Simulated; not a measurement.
This script drives the program's Python interface.

The script, `c2h6fnsi.py`:
```python
import dft as az


def energy(molecule, charge=0, unpaired=0):
    calc = molecule.calculation().basis(gaussian='6-31G*').functional('r2SCAN')
    if charge:
        calc = calc.charge(charge)
    if unpaired:
        calc = calc.spin('collinear', total=unpaired)
    return calc.run(threads=1, backend='cpu').report['free_energy_ev']

system = (
    az.Crystal.molecule()
    .atom('N', [-1.2052, 0.9006, -1.5845])
    .atom('C', [-0.4932, 0.0777, -0.8654])
    .atom('F', [-0.4194, -1.1773, -1.3556])
    .atom('C', [0.2014, 0.4061, 0.2723])
    .atom('Si', [1.1509, -0.7409, 1.2609])
    .atom('H', [-1.6623, 1.7069, -1.044])
    .atom('H', [-1.9123, 0.4468, -2.1511])
    .atom('H', [0.098, 1.4162, 0.668])
    .atom('H', [1.6459, 0.0123, 2.5162])
    .atom('H', [2.326, -1.2153, 0.5351])
    .atom('H', [0.3354, -1.89, 1.7687])
)

parent = energy(system, 0, 0)
cation = energy(system, 1, 1)
print(f'E(N)   = {parent:.5f} eV')
print(f'E(N-1) = {cation:.5f} eV  (1 unpaired)')
print(f'vertical ionisation energy {cation - parent:.3f} eV')
```

It is started by `python c2h6fnsi.py`. How long does it take on 1 thread of Arm Neoverse V1, with other jobs on the host, and how much memory does it need?

It took about 21 s, with a peak of 0.25 GiB, for 2 runs of the engine.

Running `python c2h6fnsi.py` prints:
```text
E(N)   = -14250.53394 eV
E(N-1) = -14242.47096 eV  (1 unpaired)
vertical ionisation energy 8.063 eV
```

At this unrelaxed geometry removing an electron costs 8.06 eV.

Total energies depend on the basis set; only differences at equal settings carry meaning. The geometry is a force-field or estimated start, not a minimum of this method, and the basis set is short of its limit. All parts are taken at fixed geometry, without zero-point energy. At an unrelaxed start these energies can be a whole eV from those at the minimum, and a small affinity can change sign.
